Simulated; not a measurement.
# Ca3MgF8: the cell at several levels of theory, part 2 of 3

The system is Ca3MgF8 built on the fluorite host prototype, a generated structure that needn't be the ground state.

Plane waves.

### 3 r2SCAN: cell and atoms

It starts from the cell of step 2.

Contents of input.yaml:

```yaml
crystal:
  lattice:
    - [3.7805470251, -5.3961200205, 0.0]
    - [3.7805470251, 5.3961200205, 0.0]
    - [0.0, 0.0, 3.8402554426]
  atoms:
    - { symbol: Ca, position: [0.0, 0.5, 0.0] }
    - { symbol: F, position: [0.3851906373, 0.1436925949, 0.5] }
    - { symbol: F, position: [0.1436925949, 0.3851906373, 0.5] }
    - { symbol: Mg, position: [0.5, 0.5, 0.5] }
    - { symbol: F, position: [0.8746399842, 0.1253600158, 0.0] }
    - { symbol: F, position: [0.6168035246, 0.3831964754, 0.0] }
    - { symbol: Ca, position: [0.0, 0.0, 0.5] }
    - { symbol: F, position: [0.3831964754, 0.6168035246, 0.0] }
    - { symbol: F, position: [0.1253600158, 0.8746399842, 0.0] }
    - { symbol: Ca, position: [0.5, 0.0, 0.0] }
    - { symbol: F, position: [0.8563074051, 0.6148093627, 0.5] }
    - { symbol: F, position: [0.6148093627, 0.8563074051, 0.5] }
kpoints:
  mp_grid: { grid: [4, 4, 6] }
hamiltonian:
  xc: r2scan
scf:
  occupations: { method: fermi_dirac, width: 0.02 }
relax:
  f_tol: 0.005
  cell: {}
```

Standard output:

```text
Engine: dft, x86_64-unknown-linux-gnu
Pseudopotentials: kind: paw
Pseudopotential: Ca, paw, valence charge 10, recommended cutoff 500 eV (meta_gga), Ca.paw
Pseudopotential: F, paw, valence charge 7, recommended cutoff 500 eV (meta_gga), F.paw
Pseudopotential: Mg, paw, valence charge 10, recommended cutoff 500 eV (meta_gga), Mg.paw
Functional definition: r2SCAN
  parameter k0 = 0.174
  parameter k1 = 0.065
  parameter a1 = 4.9479
  exchange = r2scan_x(k0 = k0, k1 = k1, a1 = a1)
  correlation = r2scan_c
Crystal: 12 atoms, lattice volume = 156.685 Å³
Basis set: ecut = 500 eV, 3933 PW (Γ), exchange–correlation on 200×200×120 points (64 copies of the dense FFT grid, shifted against one another)
Bands: 60, of which v1, the nominal top of the filled ones, is band 48 counted from 1 (47 counted from 0)
Symmetry: 8 space group operations
Space group: Cmmm (ITA 65), of the structure as read, at distance tolerance 5.4e-5 Å
k-points: 28 of 96
Non-local potential: Ca, projectors of the file, l = 0: 3, l = 1: 2, l = 2: 2
Non-local potential: F, projectors of the file, l = 0: 2, l = 1: 2, l = 2: 1
Non-local potential: Mg, projectors of the file, l = 0: 3, l = 1: 2, l = 2: 1
PAW form: soft (Blöchl's): semilocal exchange-correlation on the pseudo side does not see the compensation charge
PAW frozen core: Ca, regenerated for the run's functional (the file was generated under x = pbe(κ = 0.804, μ = 0.2195149727645171), c = pbe(β = 0.06672455060314922))
PAW frozen core: F, regenerated for the run's functional (the file was generated under x = pbe(κ = 0.804, μ = 0.2195149727645171), c = pbe(β = 0.06672455060314922))
PAW frozen core: Mg, regenerated for the run's functional (the file was generated under x = pbe(κ = 0.804, μ = 0.2195149727645171), c = pbe(β = 0.06672455060314922))
PAW one-centre angular grid: Ca, 302 points (default); XC on 160 Gauss nodes
PAW one-centre angular grid: F, 302 points (default); XC on 160 Gauss nodes
PAW one-centre angular grid: Mg, 302 points (default); XC on 224 Gauss nodes
Initial density: superposition of atomic densities (neutral atoms: chi_scale 0, normalization atom), corrected by the library's trained network
Initial wavefunctions: pseudopotential atomic-orbital guess
Functional: x = r2scan, c = r2scan; τ floored in thin density (d = 2e-4 eV/Å³)
SCF iter   1: F=—  HF=-13894.829700 eV  |F-HF|=—  |Δ(HF+E_count)|=         —  Δρ=9.89e-3  dr2=1.40e-1  dr2_τ=2.66e-1  ethr=1.77e-3  ⟨swp⟩=9.5  Hψ=8167  notcnv=0  defer=3
preconditioner: auto → Resta (q_TF=auto, 2.514 Å⁻¹)  ε∞=3.0  [insulator: Δε(μ)=7.502 eV  Ē_g=19.071 eV  σ=0.020 eV  W_gap=1.00  n_scr=36 (ndim 8)  ℏωp=26.9 eV  f_vac=0.111  D(μ)=0.00/eV (n_scr^D=0)  ε∞_Penn≈3.0]
SCF iter   2: F=—  HF=-13895.089722 eV  |F-HF|=—  |Δ(HF+E_count)|=   2.60e-1  Δρ=4.22e-3  dr2=1.52e-2  dr2_τ=2.72e-3  ethr=1.46e-4  ⟨swp⟩=2.9  Hψ=3246  notcnv=0  defer=224
SCF iter   3: F=—  HF=-13895.086918 eV  |F-HF|=—  |Δ(HF+E_count)|=   2.80e-3  Δρ=1.51e-3  dr2=2.52e-3  dr2_τ=2.72e-4  ethr=1.58e-5  ⟨swp⟩=3.1  Hψ=2568  notcnv=0  defer=84
automatic band count: iteration 3 solves 55 bands in place of 60: the levels show a gap, and the empty bands left out lie too high to hold charge; the band table lists the bands solved (type scf.n_extra_bands for more)
SCF iter   4: F=—  HF=-13895.086031 eV  |F-HF|=—  |Δ(HF+E_count)|=   8.87e-4  Δρ=3.57e-4  dr2=1.03e-4  dr2_τ=2.07e-5  ethr=2.63e-6  ⟨swp⟩=2.0  Hψ=2506  notcnv=0  defer=84
SCF iter   5: F=—  HF=-13895.086035 eV  |F-HF|=—  |Δ(HF+E_count)|=   4.66e-6  Δρ=1.37e-4  dr2=1.65e-5  dr2_τ=2.32e-6  ethr=1.07e-7  ⟨swp⟩=2.0  Hψ=2604  notcnv=0  defer=84
SCF iter   6: F=—  HF=-13895.086156 eV  |F-HF|=—  |Δ(HF+E_count)|=   1.21e-4  Δρ=3.14e-5  dr2=9.23e-7  dr2_τ=1.68e-7  ethr=1.71e-8  ⟨swp⟩=2.0  Hψ=2688  notcnv=0  defer=84
SCF iter   7: F=-13895.086156 eV  HF=-13895.086156 eV  |F-HF|=1.53e-9  |Δ(HF+E_count)|=   3.68e-7  Δρ=7.96e-6  dr2=7.87e-8  dr2_τ=6.82e-9  ethr=1.04e-10  ⟨swp⟩=4.9  Hψ=5594  notcnv=0
SCF 1 converged in 7 iterations: F = -13895.086156 eV  dr2 = 7.87e-8
relax step   1: F+E_penalty+E_count = -13895.08615641 eV  Δ(F+E_penalty+E_count) = +0.000e0 eV  max|allowed force component| = 1.230e-2 eV/Å  Δτ_max = 0.0000 Å  P = -3.506 GPa  Ω = 156.685 Å³  (7 SCF iters, dr2 threshold 1.00e-7 eV, accepted)
Crystal: 12 atoms, lattice volume = 151.698 Å³
Basis set: ecut = 500 eV, 3843 PW (Γ), exchange–correlation on 200×200×120 points (64 copies of the dense FFT grid, shifted against one another)
Initial density: handed on by an earlier stage of this run
Initial wavefunctions: those handed on with the density
iter 1 solved again at ethr=1.45e-5 eV; its pass at ethr=3.10e-3 eV (dr2=1.39e-2 eV) is discarded
SCF iter   1: F=—  HF=-13895.101872 eV  |F-HF|=—  |Δ(HF+E_count)|=         —  Δρ=2.27e-3  dr2=1.42e-2  dr2_τ=9.43e-2  ethr=1.45e-5  ⟨swp⟩=2.4  Hψ=8607  notcnv=0
automatic band count: iteration 1 solves 55 bands in place of 60: the levels show a gap, and the empty bands left out lie too high to hold charge; the band table lists the bands solved (type scf.n_extra_bands for more)
preconditioner: auto → Resta (q_TF=auto, 2.528 Å⁻¹)  ε∞=3.2  [insulator: Δε(μ)=7.439 eV  Ē_g=18.447 eV  σ=0.020 eV  W_gap=1.00  n_scr=36 (ndim 8)  ℏωp=27.3 eV  f_vac=0.105  D(μ)=0.00/eV (n_scr^D=0)  ε∞_Penn≈3.2]
SCF iter   2: F=—  HF=-13895.156499 eV  |F-HF|=—  |Δ(HF+E_count)|=   5.46e-2  Δρ=1.34e-3  dr2=4.94e-3  dr2_τ=1.79e-4  ethr=1.45e-5  ⟨swp⟩=3.7  Hψ=3210  notcnv=0
SCF iter   3: F=—  HF=-13895.154866 eV  |F-HF|=—  |Δ(HF+E_count)|=   1.63e-3  Δρ=6.53e-4  dr2=5.07e-4  dr2_τ=5.54e-5  ethr=5.15e-6  ⟨swp⟩=2.9  Hψ=3042  notcnv=0
SCF iter   4: F=—  HF=-13895.154994 eV  |F-HF|=—  |Δ(HF+E_count)|=   1.28e-4  Δρ=2.28e-4  dr2=6.01e-5  dr2_τ=8.15e-6  ethr=5.28e-7  ⟨swp⟩=2.0  Hψ=2541  notcnv=0
SCF iter   5: F=—  HF=-13895.155017 eV  |F-HF|=—  |Δ(HF+E_count)|=   2.31e-5  Δρ=6.22e-5  dr2=5.60e-6  dr2_τ=7.09e-7  ethr=6.26e-8  ⟨swp⟩=2.0  Hψ=2539  notcnv=0
SCF iter   6: F=-13895.155020 eV  HF=-13895.155020 eV  |F-HF|=1.22e-7  |Δ(HF+E_count)|=   2.79e-6  Δρ=3.18e-5  dr2=8.86e-7  dr2_τ=1.03e-7  ethr=1.25e-9  ⟨swp⟩=4.0  Hψ=5488  notcnv=0
SCF 2 converged in 6 iterations: F = -13895.155020 eV  dr2 = 8.86e-7
relax step   2: F+E_penalty+E_count = -13895.15501975 eV  Δ(F+E_penalty+E_count) = -6.886e-2 eV  max|allowed force component| = 9.166e-2 eV/Å  Δτ_max = 0.0072 Å  P = -0.728 GPa  Ω = 151.698 Å³  energy of the carried Pulay correction = +3.495e-3 eV  (6 SCF iters, dr2 threshold 1.20e-6 eV, accepted)
Crystal: 12 atoms, lattice volume = 150.303 Å³
Basis set: ecut = 500 eV, 3819 PW (Γ), exchange–correlation on 200×200×120 points (64 copies of the dense FFT grid, shifted against one another)
iter 1 solved again at ethr=1.82e-6 eV; its pass at ethr=3.10e-3 eV (dr2=1.75e-3 eV) is discarded
SCF iter   1: F=—  HF=-13895.153828 eV  |F-HF|=—  |Δ(HF+E_count)|=         —  Δρ=1.48e-3  dr2=1.69e-3  dr2_τ=6.32e-2  ethr=1.82e-6  ⟨swp⟩=2.1  Hψ=7551  notcnv=0
automatic band count: iteration 1 solves 55 bands in place of 60: the levels show a gap, and the empty bands left out lie too high to hold charge; the band table lists the bands solved (type scf.n_extra_bands for more)
preconditioner: auto → Resta (q_TF=auto, 2.532 Å⁻¹)  ε∞=3.2  [insulator: Δε(μ)=7.467 eV  Ē_g=18.489 eV  σ=0.020 eV  W_gap=1.00  n_scr=36 (ndim 8)  ℏωp=27.4 eV  f_vac=0.108  D(μ)=0.00/eV (n_scr^D=0)  ε∞_Penn≈3.2]
SCF iter   2: F=—  HF=-13895.161572 eV  |F-HF|=—  |Δ(HF+E_count)|=   7.74e-3  Δρ=6.78e-4  dr2=4.13e-4  dr2_τ=6.65e-5  ethr=1.76e-6  ⟨swp⟩=2.4  Hψ=3066  notcnv=0
SCF iter   3: F=—  HF=-13895.161510 eV  |F-HF|=—  |Δ(HF+E_count)|=   6.19e-5  Δρ=2.92e-4  dr2=8.72e-5  dr2_τ=1.07e-5  ethr=4.30e-7  ⟨swp⟩=2.0  Hψ=2606  notcnv=0
SCF iter   4: F=—  HF=-13895.161510 eV  |F-HF|=—  |Δ(HF+E_count)|=   3.56e-7  Δρ=7.58e-5  dr2=9.95e-6  dr2_τ=9.53e-7  ethr=9.09e-8  ⟨swp⟩=2.1  Hψ=2576  notcnv=0
SCF iter   5: F=-13895.161514 eV  HF=-13895.161513 eV  |F-HF|=3.85e-7  |Δ(HF+E_count)|=   3.82e-6  Δρ=2.54e-5  dr2=8.89e-7  dr2_τ=1.18e-7  ethr=1.25e-9  ⟨swp⟩=3.0  Hψ=6266  notcnv=0
SCF 3 converged in 5 iterations: F = -13895.161514 eV  dr2 = 8.89e-7
relax step   3: F+E_penalty+E_count = -13895.16151375 eV  Δ(F+E_penalty+E_count) = -6.494e-3 eV  max|allowed force component| = 3.347e-2 eV/Å  Δτ_max = 0.0125 Å  P = +0.075 GPa  Ω = 150.303 Å³  energy of the carried Pulay correction = +4.508e-3 eV  (5 SCF iters, dr2 threshold 1.20e-6 eV, accepted)
[... 9 lines left out ...]
relax step   4: F+E_penalty+E_count = -13895.16169862 eV  Δ(F+E_penalty+E_count) = -1.849e-4 eV  max|allowed force component| = 7.247e-3 eV/Å  Δτ_max = 0.0032 Å  P = +0.011 GPa  Ω = 150.418 Å³  energy of the carried Pulay correction = +4.423e-3 eV  (4 SCF iters, dr2 threshold 7.00e-8 eV, accepted)
[... 10 lines left out ...]
relax step   5: F+E_penalty+E_count = -13895.16170551 eV  Δ(F+E_penalty+E_count) = -6.888e-6 eV  max|allowed force component| = 9.646e-4 eV/Å  Δτ_max = 0.0010 Å  P = +0.001 GPa  Ω = 150.434 Å³  energy of the carried Pulay correction = +4.412e-3 eV  (5 SCF iters, dr2 threshold 3.28e-9 eV, accepted)
Basis set: ecut = 500 eV, 3819 PW (Γ), exchange–correlation on 192×192×120 points (64 copies of the dense FFT grid, shifted against one another)
Initial wavefunctions: pseudopotential atomic-orbital guess (no wavefunctions were taken with the density)
iter 1 solved again at ethr=2.01e-8 eV; its pass at ethr=3.10e-3 eV (dr2=1.93e-5 eV) is discarded
SCF iter   1: F=—  HF=-13895.156270 eV  |F-HF|=—  |Δ(HF+E_count)|=         —  Δρ=1.82e-4  dr2=4.85e-6  dr2_τ=1.74e-5  ethr=2.01e-8  ⟨swp⟩=4.1  Hψ=13870  notcnv=0
preconditioner: auto → Resta (q_TF=auto, 2.532 Å⁻¹)  ε∞=3.1  [insulator: Δε(μ)=7.466 eV  Ē_g=19.032 eV  σ=0.020 eV  W_gap=1.00  n_scr=36 (ndim 8)  ℏωp=27.4 eV  f_vac=0.110  D(μ)=0.00/eV (n_scr^D=0)  ε∞_Penn≈3.1]
SCF iter   2: F=—  HF=-13895.156710 eV  |F-HF|=—  |Δ(HF+E_count)|=   4.40e-4  Δρ=9.19e-5  dr2=1.40e-6  dr2_τ=2.33e-6  ethr=5.05e-9  ⟨swp⟩=2.2  Hψ=2500  notcnv=0
SCF iter   3: F=—  HF=-13895.156713 eV  |F-HF|=—  |Δ(HF+E_count)|=   2.60e-6  Δρ=2.12e-5  dr2=1.94e-7  dr2_τ=8.80e-8  ethr=1.46e-9  ⟨swp⟩=2.0  Hψ=2828  notcnv=0
SCF iter   4: F=—  HF=-13895.156713 eV  |F-HF|=—  |Δ(HF+E_count)|=   1.06e-8  Δρ=1.74e-6  dr2=2.34e-9  dr2_τ=5.01e-10  ethr=2.02e-10  ⟨swp⟩=2.0  Hψ=2828  notcnv=0
SCF iter   5: F=—  HF=-13895.156713 eV  |F-HF|=—  |Δ(HF+E_count)|=   1.52e-9  Δρ=4.38e-7  dr2=1.37e-10  dr2_τ=4.12e-11  ethr=2.44e-12  ⟨swp⟩=2.0  Hψ=2812  notcnv=0
SCF iter   6: F=-13895.156713 eV  HF=-13895.156713 eV  |F-HF|=5.46e-12  |Δ(HF+E_count)|=  3.09e-11  Δρ=1.51e-7  dr2=2.08e-11  dr2_τ=2.91e-12  ethr=1.00e-12  ⟨swp⟩=5.5  Hψ=6442  notcnv=0
SCF 6 converged in 6 iterations: F = -13895.156713 eV  dr2 = 2.08e-11
relax step   6: F+E_penalty+E_count = -13895.15671263 eV  Δ(F+E_penalty+E_count) = +4.993e-3 eV  max|allowed force component| = 7.446e-4 eV/Å  Δτ_max = 0.0000 Å  P = +0.036 GPa  Ω = 150.434 Å³  stress off target by 4.12e-2 GPa  SCF on the basis re-selected at this cell (its energy is not comparable with the rows above)  (6 SCF iters)
basis re-selected at this cell: Δ(F+E_penalty+E_count) = +4.993e-3 eV, ΔP = +0.034 GPa vs the last step (what re-selecting the basis moved, of the pressure what is left beyond the Pulay correction that the steps carried, after the strain that the cell walked since its last selection, with what the two solves' SCF thresholds leave and, on support functions, any second-order correction that the steps lacked; it is no measure of the basis error at this ecutwfc). The dense FFT grid was sized anew with the basis: this SCF ran on 48×48×30 points, the steps before it on 50×50×30, so part of this shift can come from that change (see relax.cell in the input reference). This SCF's stress stands 4.12e-2 GPa from its target on what of the cell is left free (relax.cell.stress_tol is 5.00e-2 GPa) and its largest allowed force component is 7.45e-4 eV/Å (relax.f_tol is 5.00e-3 eV/Å): within both
SCF converged after 6 iterations
Free energy (F): -13895.156713 eV
Harris-Foulkes:  -13895.156713 eV  (|F-HF|=5.46e-12)
Internal energy: -13895.156713 eV  (E = F + TS)
E sigma→0 (E₀):  -13895.156713 eV
Fermi energy:    6.981668 eV
--- Per-component energies (eV) ---
  E_band       = -1028.454926
  E_kinetic    = 2588.726581
  E_local      = -7885.547769  (includes V_loc(G=0)·N_el)
  E_nonlocal   = 866.385229
  E_hartree    = 2822.179899
  E_xc         = -1080.303415
  E_vxc        = -1563.316858  (∫ρ·V_xc dr)
  E_paw        = -4513.796637  (= ΣΔE_a)
  E_vpaw       = -785.465225  (= ΣTr[D̂ρ^β])
  E_aug_tail   = 0.008374  (compensation charges beyond the density's cutoff)
  E_vtau       = 106.394714  (kinetic-family band-sum trace: ∫τ·v_τ [+ j·A + Jᵃ·Aᵃ] dr)
  E_ewald      = -6691.869638
  E_core_change = -0.939336  (= ΣΔE_core)
  E_smearing   = -0.000000  (= −TS)
  E_closure    = -0.000000  (closes the sum)
  Σ components = -13895.156713   (vs F -13895.156713, Δ=0.00e0)
--- Forces (eV/Å), atoms counted from 1 ---
  atom   1  Ca     0.00000000    -0.00000000     0.00000000
  atom   2  F      0.00046646     0.00074456     0.00000000
  atom   3  F      0.00046646    -0.00074456     0.00000000
  atom   4  Mg    -0.00000000    -0.00000000     0.00000000
  atom   5  F      0.00000000     0.00042305     0.00000000
  atom   6  F     -0.00000000    -0.00069416     0.00000000
  atom   7  Ca     0.00000000    -0.00000000     0.00000000
  atom   8  F      0.00000000     0.00069416     0.00000000
  atom   9  F     -0.00000000    -0.00042305     0.00000000
  atom  10  Ca     0.00000000     0.00000000     0.00000000
  atom  11  F     -0.00046646     0.00074456     0.00000000
  atom  12  F     -0.00046646    -0.00074456     0.00000000
  max |Σ_I F_I| component: 1.30e-18 eV/Å
--- Stress (GPa, compression-positive) ---
        0.030344       0.000000      -0.000000
        0.000000       0.035179      -0.000000
       -0.000000      -0.000000       0.041248
  P = ⅓ Tr σ = 0.0356 GPa (0.356 kbar)
--- Band table (eV; the first three rows and the last of 28) ---
  k-point 0: bands = ["-71.2128", "-36.3190", "-36.3106", "-36.3097", "-34.3390", "-34.0795", "-34.0639", "-18.7460", "-18.4607", "-18.2146", "-18.1246", "-18.0704", "-17.8356", "-17.4502", "-17.1927", "-14.5018", "-14.3898", "-14.3694", "-14.2449", "-14.2294", "-14.2230", "-13.9510", "-13.8274", "-13.7091", "-0.1373", "0.5696", "0.6260", "0.6462", "0.9292", "0.9478", "1.2679", "1.3127", "1.3786", "1.3854", "1.4605", "1.4822", "1.5071", "1.7040", "1.7536", "1.9045", "1.9424", "2.1241", "2.7353", "2.7399", "2.7897", "2.8164", "2.9234", "3.2280", "10.7072", "11.9764", "12.9785", "12.9880", "13.2671", "13.3992", "13.6886", "13.8627", "14.0462", "14.2240", "14.2501", "14.7479"]
  k-point 1: bands = ["-71.2127", "-36.3188", "-36.3107", "-36.3106", "-34.3346", "-34.0764", "-34.0604", "-18.6918", "-18.5119", "-18.1834", "-18.1758", "-18.0289", "-17.9080", "-17.4915", "-17.2464", "-14.4119", "-14.4067", "-14.3587", "-14.2476", "-14.1590", "-14.1423", "-14.0099", "-13.8391", "-13.7723", "-0.0148", "0.5283", "0.7033", "0.7161", "0.8424", "0.9245", "0.9806", "0.9827", "1.0205", "1.3278", "1.4854", "1.6541", "1.6849", "1.8564", "1.9858", "1.9899", "2.0663", "2.2711", "2.6553", "2.7320", "2.7367", "2.7725", "2.9323", "3.2001", "11.1842", "12.1453", "12.6750", "12.7992", "13.0669", "13.5027", "13.6062", "13.7926", "14.0909", "14.1964", "14.4762", "14.4799"]
  k-point 2: bands = ["-71.2127", "-36.3184", "-36.3125", "-36.3105", "-34.3259", "-34.0702", "-34.0533", "-18.6205", "-18.5749", "-18.2743", "-18.1186", "-18.0446", "-17.9144", "-17.5529", "-17.3943", "-14.4514", "-14.3305", "-14.2572", "-14.2283", "-14.1320", "-14.0251", "-13.9889", "-13.9102", "-13.8538", "0.1366", "0.3780", "0.4388", "0.6770", "0.7034", "0.7973", "0.9137", "1.1903", "1.2250", "1.2727", "1.5217", "1.6306", "1.7330", "1.8312", "1.8740", "2.0413", "2.0766", "2.1916", "2.7290", "2.7510", "2.9027", "2.9246", "2.9875", "3.1553", "12.1254", "12.1477", "12.5439", "12.5691", "13.2544", "13.3494", "13.7263", "14.0118", "14.1393", "14.1449", "14.1455", "14.1941"]
  k-point 27: bands = ["-71.2127", "-36.3182", "-36.3135", "-36.3105", "-34.3215", "-34.0671", "-34.0499", "-18.8861", "-18.4060", "-18.2514", "-18.1797", "-17.9732", "-17.7818", "-17.7338", "-17.2932", "-14.5022", "-14.4228", "-14.4198", "-14.2961", "-14.1951", "-13.9632", "-13.8998", "-13.8284", "-13.6882", "-0.3139", "0.0389", "0.7428", "0.8878", "1.0012", "1.1593", "1.1842", "1.2435", "1.2468", "1.3172", "1.4070", "1.4718", "1.4720", "1.6666", "1.8724", "1.9961", "2.0186", "2.0903", "2.6514", "2.8058", "2.8307", "2.9139", "3.1569", "3.2413", "11.5416", "12.1953", "13.2782", "13.3220", "13.6002", "13.6241", "13.8286", "13.9349", "13.9779", "14.1885", "14.4710", "14.6944"]
--- Relaxed structure (5 steps of the walk, 5 accepted, 1 SCFs on fresh bases) ---
  F+E_penalty+E_count = -13895.15671263 eV   max|allowed force component| = 7.446e-4 eV/Å   (the final SCF, on the basis selected at the relaxed cell)
  cell:  # Å, volume = 150.4342 Å³
    - [3.7306511476768884, -5.324845412411468, 0.0]
    - [3.7306511476768884, 5.324845412411468, 0.0]
    - [0.0, 0.0, 3.78638615505101]
  atoms:
    - { symbol: Ca, position: [-2.7755575615628914e-17, 0.5, 0.0] }
    - { symbol: F, position: [0.38553460183720456, 0.144348274742922, 0.49999999999999994] }
    - { symbol: F, position: [0.144348274742922, 0.38553460183720456, 0.49999999999999994] }
    - { symbol: Mg, position: [0.49999999999999994, 0.49999999999999994, 0.49999999999999994] }
    - { symbol: F, position: [0.8747108874160245, 0.1252891125839753, 0.0] }
    - { symbol: F, position: [0.6163283299893412, 0.38367167001065866, 0.0] }
    - { symbol: Ca, position: [4.878515297116481e-20, -2.488644719112781e-20, 0.49999999999999994] }
    - { symbol: F, position: [0.38367167001065866, 0.6163283299893412, 0.0] }
    - { symbol: F, position: [0.1252891125839753, 0.8747108874160245, 0.0] }
    - { symbol: Ca, position: [0.5, -2.7755575615628914e-17, 0.0] }
    - { symbol: F, position: [0.855651725257078, 0.6144653981627953, 0.49999999999999994] }
    - { symbol: F, position: [0.6144653981627953, 0.855651725257078, 0.49999999999999994] }
```

Run time: 20 s. Hardware: 1 × NVIDIA H100 80GB HBM3 with 2 threads of AMD EPYC 7R13 (Zen 3), shared host; peak host memory 1.2 GiB.

Ionic steps:

```
step  energy change (meV/atom)  largest force (eV/Å)  pressure (GPa)  volume (Å³/atom)
   1                       0.0                0.0123           -3.51            13.057
   2                      -5.7                0.0917           -0.73            12.642
   3                      -6.3                0.0335            0.07            12.525
   4                      -6.3                0.0072            0.01            12.535
   5                      -6.3                0.0010            0.00            12.536
   6                      -5.9                0.0007            0.04            12.536
```

Step 6 solves the same cell on a plane-wave basis chosen anew, so the energy can jump there without a move.

The table lists every geometry solved, with passes on a fresh basis, whose energies don't compare exactly with the rows above.

|  | before | after | change |
| --- | --- | --- | --- |
| a (Å) | 7.561 | 7.461 | -1.32 % |
| b (Å) | 10.792 | 10.650 | -1.32 % |
| c (Å) | 3.840 | 3.786 | -1.40 % |
| volume (Å³/atom) | 13.057 | 12.536 | -3.99 % |
| shortest distance (Å) | 2.207 | 2.174 | -1.50 % |
| space group | Cmmm | Cmmm | same |

(Continued in part 3 of 3.)
